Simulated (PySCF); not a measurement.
**BSiNH5Cl (SMILES BN[SiH2]Cl): HF/6-31G(d) (spherical functions, max memory mb 1860)**

Aim: the vertical ionisation energy of BSiNH5Cl at HF/6-31G* (spherical functions, max memory mb 1860), from 2 runs. 

The calculation is run with PySCF 2.14.0.

### 1 Starting point

BSiNH5Cl: 9 atoms, total charge 0, spin state singlet. SMILES: `BN[SiH2]Cl`. The shape is that of a PBE0-D4/def2-TZVP optimisation. This is one conformer, not always the lowest.

Bond lengths: B1–N2 1.403 Å, N2–Si3 1.730 Å, Si3–Cl4 2.055 Å, B1–H5 1.197 Å, B1–H6 1.196 Å, N2–H7 1.011 Å, Si3–H8 1.480 Å, Si3–H9 1.475 Å. Some angles: B1–N2–Si3 125.7°, N2–Si3–Cl4 111.1°, B1–N2–H7 117.2°, Si3–N2–H7 117.1°, N2–B1–H5 118.7°, N2–B1–H6 119.6°, N2–Si3–H8 110.0°, N2–Si3–H9 108.1°, Cl4–Si3–H8 106.1°, Cl4–Si3–H9 108.6°.

### 2 A single-point energy at HF/6-31G(d) (spherical functions, max memory mb 1860)

The input, geometry.xyz:

```xyz
9
BClH5NSi
B     -0.106000     1.571500     0.033600
N     -0.041100     0.289600     0.599200
Si    -0.027500    -1.200400    -0.279200
Cl     1.841100    -2.056000    -0.253400
H     -0.168500     1.672300    -1.157500
H     -0.103900     2.533000     0.745600
H      0.022500     0.231000     1.606700
H     -0.934100    -2.175700     0.366100
H     -0.393800    -0.911700    -1.678200
```

The input, calc.py:

```python
# BN[SiH2]Cl
from pyscf import gto, scf

system = gto.M(
    atom='geometry.xyz',
    basis='6-31g*',
    spin=0,
    max_memory=1860,
    verbose=3,
)

myscf = scf.RHF(system)
myscf.conv_tol = 1e-10
myscf.kernel()
if not myscf.converged:
    myscf = myscf.newton().run(myscf.mo_coeff, myscf.mo_occ)

etot = myscf.e_tot
print('E = %.10f Eh' % etot)
```

Launch:

```bash
$ OMP_NUM_THREADS=1 python calc.py
```

What it wrote:

```text
converged SCF energy = -830.546918299612
E = -830.5469182996 Eh
```

Wall time 1.6 s (1 thread of Arm Neoverse V1, shared host); peak memory 0.13 GiB.

### 3 The doublet cation, same level

The input, job.py:

```python
from pyscf import gto

molecule = gto.Mole()
molecule.atom = [
    ('B', (-0.106000, 1.571500, 0.033600)),
    ('N', (-0.041100, 0.289600, 0.599200)),
    ('Si', (-0.027500, -1.200400, -0.279200)),
    ('Cl', (1.841100, -2.056000, -0.253400)),
    ('H', (-0.168500, 1.672300, -1.157500)),
    ('H', (-0.103900, 2.533000, 0.745600)),
    ('H', (0.022500, 0.231000, 1.606700)),
    ('H', (-0.934100, -2.175700, 0.366100)),
    ('H', (-0.393800, -0.911700, -1.678200)),
]
molecule.spin = 1
molecule.max_memory = 1860
molecule.basis = '6-31g*'
molecule.verbose = 3
molecule.charge = 1
molecule.build()

hf = molecule.UHF()
hf.conv_tol = 1e-10
hf.kernel()
if not hf.converged:
    hf = hf.newton().run(hf.mo_coeff, hf.mo_occ)

etot = hf.e_tot
print('E(%s) = %.9f' % ('HF', etot))
```

Launch:

```bash
$ OMP_NUM_THREADS=1 python job.py
```

What it wrote:

```text
converged SCF energy = -830.120337016623  <S^2> = 0.78235289  2S+1 = 2.0320954
E(HF) = -830.120337017
```

Run time: 3.3 s. Hardware: 1 thread of Arm Neoverse V1, shared host; peak memory 0.15 GiB.

### 4 Results

Level: HF/6-31G* (spherical functions, max memory mb 1860).

| quantity | value |
| --- | --- |
| singlet BSiNH5Cl: total energy | -830.54692 Eh |
| singlet BSiNH5Cl: dipole moment | 1.92 D |
| singlet BSiNH5Cl: HOMO energy | -12.08 eV |
| singlet BSiNH5Cl: LUMO energy | 3.71 eV |
| singlet BSiNH5Cl: HOMO–LUMO gap | 15.79 eV |
| doublet cation: total energy | -830.12034 Eh |
| doublet cation: HOMO energy (highest over α and β) | -16.23 eV |
| doublet cation: LUMO energy (lowest over α and β) | -10.45 eV |
| doublet cation: ⟨S²⟩ | 0.782 |
| vertical ionisation energy (to the doublet cation) | 11.608 eV |

In words: The vertical ionisation energy comes to 11.61 eV (1120 kJ/mol). −ε(HOMO) before ionisation, 12.08 eV, is 0.47 eV above this ionisation energy.
